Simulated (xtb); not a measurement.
**One shape, several levels: triplet CH5N3Si**

We compute a comparison of 3 runs (GFN2-xTB, GFN0-xTB, GFN1-xTB) of triplet CH5N3Si. 

The calculation is run with xtb 6.7.1.

1 further run of the same task is left out (set aside as unsound or not needed).

## 1. The structure to begin with

The species is CH5N3Si (10 atoms), meant as a triplet with charge 0. As SMILES of the parent species, `N#C[SiH](N)N`. The coordinates come from a GFN2-xTB relaxation. This is one conformer, not always the lowest. That shape belongs to the parent species and isn't relaxed for this state.

Bond lengths: N1–C2 1.146 Å, C2–Si3 1.878 Å, Si3–N4 1.719 Å, Si3–N5 1.718 Å, Si3–H6 1.466 Å, N4–H7 1.006 Å, N4–H8 1.007 Å, N5–H9 1.006 Å, N5–H10 1.008 Å. Some angles: N1–C2–Si3 178.2°, C2–Si3–N4 102.6°, C2–Si3–N5 115.9°, N4–Si3–N5 104.9°, C2–Si3–H6 106.7°, N4–Si3–H6 120.7°, N5–Si3–H6 106.6°, Si3–N4–H7 118.4°, Si3–N4–H8 119.4°, Si3–N5–H9 119.4°.

## 2. Energy and gradient at GFN2-xTB (run 1)

mol.coord reads:

```
$coord
      3.177612273081     -3.050055759668      3.533995722924  n
      1.756991761632     -1.864309308250      2.410270082915  c
     -0.561135275446      0.159417295873      0.641524224788  si
     -1.315135999172     -1.696955162653     -1.914538228642  n
      0.632548025696      2.894890347575     -0.633908628506  n
     -2.506910676929      0.916441581399      2.461084818406  h
     -2.374913307123     -0.940989123757     -3.301086978064  h
     -1.786547078221     -3.518707838576     -1.637523276033  h
      1.108135399481      4.331630222867      0.516103101897  h
      1.869373774264      2.768637745189     -2.075958634208  h
$end
```

Run with:

```sh
xtb mol.coord --json --grad -c 0 --uhf 2 --parallel 1 > out.txt 2> xtb.err
```

What it wrote:

```text
* xtb version 6.7.1
[...]
          :  # basis functions                  31          :
[...]
          :  # electrons                        28          :
[...]
          :  Hamiltonian                  GFN2-xTB          :
[...]
          :  net charge                          0          :
          :  unpaired electrons                  2          :
[...]
   *** convergence criteria satisfied after 19 iterations ***
[...]
         ::                     SUMMARY                     ::
         :::::::::::::::::::::::::::::::::::::::::::::::::::::
         :: total energy             -14.993960463354 Eh    ::
         :: gradient norm              0.158884325435 Eh/a0 ::
         :: HOMO-LUMO gap              0.043038377058 eV    ::
         ::.................................................::
         :: SCC energy               -15.229355107049 Eh    ::
         :: -> isotropic ES            0.038990052678 Eh    ::
         :: -> anisotropic ES          0.005863978173 Eh    ::
         :: -> anisotropic XC          0.008600921875 Eh    ::
         :: -> dispersion             -0.005566243269 Eh    ::
         :: repulsion energy           0.235394643696 Eh    ::
         :: add. restraining           0.000000000000 Eh    ::
         :: total charge               0.000000000000 e     ::
         :::::::::::::::::::::::::::::::::::::::::::::::::::::
[...]
        15        0.6969           -0.2090511              -5.6886 (HOMO)
        16        0.3031           -0.2074694              -5.6455 (LUMO)
[...]
     #   Z          covCN         q      C6AA      α(0)
     1   7 n        0.911    -0.220    25.810     7.348
     2   6 c        1.788    -0.029    31.983     9.141
     3  14 si       3.439     0.444   105.224    20.030
     4   7 n        2.541    -0.385    29.998     8.134
     5   7 n        2.541    -0.377    29.775     8.104
     6   1 h        0.918    -0.038     3.822     3.058
     7   1 h        0.861     0.147     1.418     1.865
     8   1 h        0.861     0.148     1.415     1.863
     9   1 h        0.861     0.147     1.420     1.867
    10   1 h        0.861     0.163     1.314     1.796
[...]
molecular dipole:
                 x           y           z       tot (Debye)
 q only:       -0.781       0.754      -0.673
   full:       -1.021       1.095      -1.017       4.600
molecular quadrupole (traceless):
[...]
          | TOTAL ENERGY              -14.993960463354 Eh   |
          | GRADIENT NORM               0.158884325435 Eh/α |
          | HOMO-LUMO GAP               0.043038377058 eV   |
           -------------------------------------------------
[...]
```

Standard error:

```text
normal termination of xtb
```

It took 0.037 s on 1 thread of Intel Xeon 6975P-C (Granite Rapids), shared host.

## 3. Energy and forces at GFN0-xTB (run 2)

input.inp reads:

```
$chrg 0
$spin 2
$end
```

mol.xyz reads:

```xyz
10

N      1.68152    -1.61402     1.87011
C      0.92976    -0.98655     1.27546
Si    -0.29694     0.08436     0.33948
N     -0.69594    -0.89799    -1.01313
N      0.33473     1.53191    -0.33545
H     -1.32660     0.48496     1.30235
H     -1.25675    -0.49795    -1.74686
H     -0.94540    -1.86202    -0.86654
H      0.58640     2.29220     0.27311
H      0.98923     1.46510    -1.09855
```

Run with:

```sh
xtb mol.xyz --grad --gfn 0 -I input.inp > mol.out
```

What it wrote:

```text
* xtb version 6.7.1
[...]
          :  # basis functions                  36          :
[...]
          :  # electrons                        28          :
[...]
 Zeroth order Hamiltonian       ...        0 min,  0.000 sec ( 11.925%)
[...]
         ::                     SUMMARY                     ::
         :::::::::::::::::::::::::::::::::::::::::::::::::::::
         :: total energy             -15.298209151928 Eh    ::
         :: gradient norm              0.213688155463 Eh/a0 ::
         :: HOMO-LUMO gap              0.081659214457 eV    ::
         ::.................................................::
         :: H0 energy                -15.267103085299 Eh    ::
         :: repulsion energy           0.240328325155 Eh    ::
         :: electrostat energy        -0.258283509721 Eh    ::
         :: -> Gsolv                   0.000000000000 Eh    ::
         ::    -> Gsasa                0.000000000000 Eh    ::
         ::    -> Gshift               0.000000000000 Eh    ::
         :: dispersion energy         -0.002549070925 Eh    ::
         :: short-range corr.         -0.010601811138 Eh    ::
         :: add. restraining           0.000000000000 Eh    ::
         :: total charge               0.000000000000 e     ::
         :::::::::::::::::::::::::::::::::::::::::::::::::::::
[...]
        15        0.8291           -0.2757323              -7.5031 (HOMO)
        16        0.1709           -0.2727314              -7.4214 (LUMO)
[...]
     #   Z          covCN         q      C6AA      α(0)
     1   7 N        0.911    -0.553    34.368     8.486
     2   6 C        1.788     0.276    25.335     8.126
     3  14 Si       3.439     0.858   130.844    21.554
     4   7 N        2.541    -1.227    64.015    11.976
     5   7 N        2.541    -1.229    64.192    11.993
     6   1 H        0.918    -0.022     3.464     2.911
     7   1 H        0.861     0.485     0.352     0.929
     8   1 H        0.861     0.461     0.382     0.968
     9   1 H        0.861     0.457     0.389     0.977
    10   1 H        0.861     0.494     0.340     0.914
[...]
          | TOTAL ENERGY              -15.298209151928 Eh   |
          | GRADIENT NORM               0.213688155463 Eh/α |
          | HOMO-LUMO GAP               0.081659214457 eV   |
           -------------------------------------------------
[...]
```

Standard error:

```text
normal termination of xtb
```

Run time: 0.041 s. Hardware: 1 thread of Intel Xeon 6975P-C (Granite Rapids), shared host.

## 4. Energy and forces at GFN1-xTB (run 3)

coord reads:

```
$coord
      3.177612273081     -3.050055759668      3.533995722924  n
      1.756991761632     -1.864309308250      2.410270082915  c
     -0.561135275446      0.159417295873      0.641524224788  si
     -1.315135999172     -1.696955162653     -1.914538228642  n
      0.632548025696      2.894890347575     -0.633908628506  n
     -2.506910676929      0.916441581399      2.461084818406  h
     -2.374913307123     -0.940989123757     -3.301086978064  h
     -1.786547078221     -3.518707838576     -1.637523276033  h
      1.108135399481      4.331630222867      0.516103101897  h
      1.869373774264      2.768637745189     -2.075958634208  h
$end
```

Run with:

```sh
xtb --gfn 1 --json --uhf 2 --grad -- coord | tee xtb.out
```

What it wrote:

```text
* xtb version 6.7.1
[...]
          :  # basis functions                  36          :
[...]
          :  # electrons                        28          :
[...]
          :  Hamiltonian                  GFN1-xTB          :
[...]
          :  net charge                          0          :
          :  unpaired electrons                  2          :
[...]
   *** convergence criteria satisfied after 20 iterations ***
[...]
         ::                     SUMMARY                     ::
         :::::::::::::::::::::::::::::::::::::::::::::::::::::
         :: total energy             -16.123475405511 Eh    ::
         :: gradient norm              0.219076767794 Eh/a0 ::
         :: HOMO-LUMO gap              0.111070179879 eV    ::
         ::.................................................::
         :: SCC energy               -16.348912206322 Eh    ::
         :: -> electrostatic           0.044634575258 Eh    ::
         :: repulsion energy           0.228848392662 Eh    ::
         :: dispersion energy         -0.003411591852 Eh    ::
         :: halogen bond corr.         0.000000000000 Eh    ::
         :: add. restraining           0.000000000000 Eh    ::
         :: total charge              -0.000000000000 e     ::
         :::::::::::::::::::::::::::::::::::::::::::::::::::::
[...]
        15        0.8955           -0.2316437              -6.3033 (HOMO)
        16        0.1045           -0.2275620              -6.1923 (LUMO)
[...]
     #   Z sym  total        # sym  WBO       # sym  WBO       # sym  WBO
 ---------------------------------------------------------------------------
     1   7 n    2.825 --     2 c    2.422     3 si   0.200     5 n    0.107
     2   6 c    3.647 --     1 n    2.422     3 si   1.080
     3  14 si   4.749 --     4 n    1.265     5 n    1.191     2 c    1.080
                             6 h    0.873     1 n    0.200
     4   7 n    3.222 --     3 si   1.265     8 h    0.915     7 h    0.913
     5   7 n    3.269 --     3 si   1.191     9 h    0.917    10 h    0.911
                             1 n    0.107
     6   1 h    0.986 --     3 si   0.873
     7   1 h    0.956 --     4 n    0.913
     8   1 h    0.969 --     4 n    0.915
     9   1 h    0.975 --     5 n    0.917
    10   1 h    0.967 --     5 n    0.911
 ---------------------------------------------------------------------------
[...]
          | TOTAL ENERGY              -16.123475405511 Eh   |
          | GRADIENT NORM               0.219076767794 Eh/α |
          | HOMO-LUMO GAP               0.111070179879 eV   |
           -------------------------------------------------
[...]
```

Standard error:

```text
normal termination of xtb
```

It took 0.033 s on 1 thread of Intel Xeon 6975P-C (Granite Rapids), shared host.

## 5. The series

| run | level | energy (Eh) | dipole moment (D) | HOMO energy (eV) | LUMO energy (eV) | wall time |
| --- | --- | --- | --- | --- | --- | --- |
| 1 | GFN2-xTB | -14.993960 | 4.60 | -5.69 | -5.65 | 0.037 s |
| 2 | GFN0-xTB | -15.298209 | 10.55 | -7.50 | -7.42 | 0.041 s |
| 3 | GFN1-xTB | -16.123475 | 5.96 | -6.30 | -6.19 | 0.033 s |

## 6. Results

| quantity | value |
| --- | --- |
| run 3: total energy | -16.12348 Eh |
| run 3: dipole moment | 5.96 D |
| run 3: HOMO energy (partly filled) | -6.30 eV |
| run 3: LUMO energy | -6.19 eV |
| run 3: dispersion energy | -8.96 kJ/mol |
| run 3: largest force on an atom | 8.410 eV/Å |

In words: The dipole moment (its size) runs from 4.60 D (GFN2-xTB) to 10.55 D (GFN0-xTB). Force-field and semi-empirical energies have zeros of their own, so their totals don't compare. All runs together took 0.11 s, the longest 0.041 s.
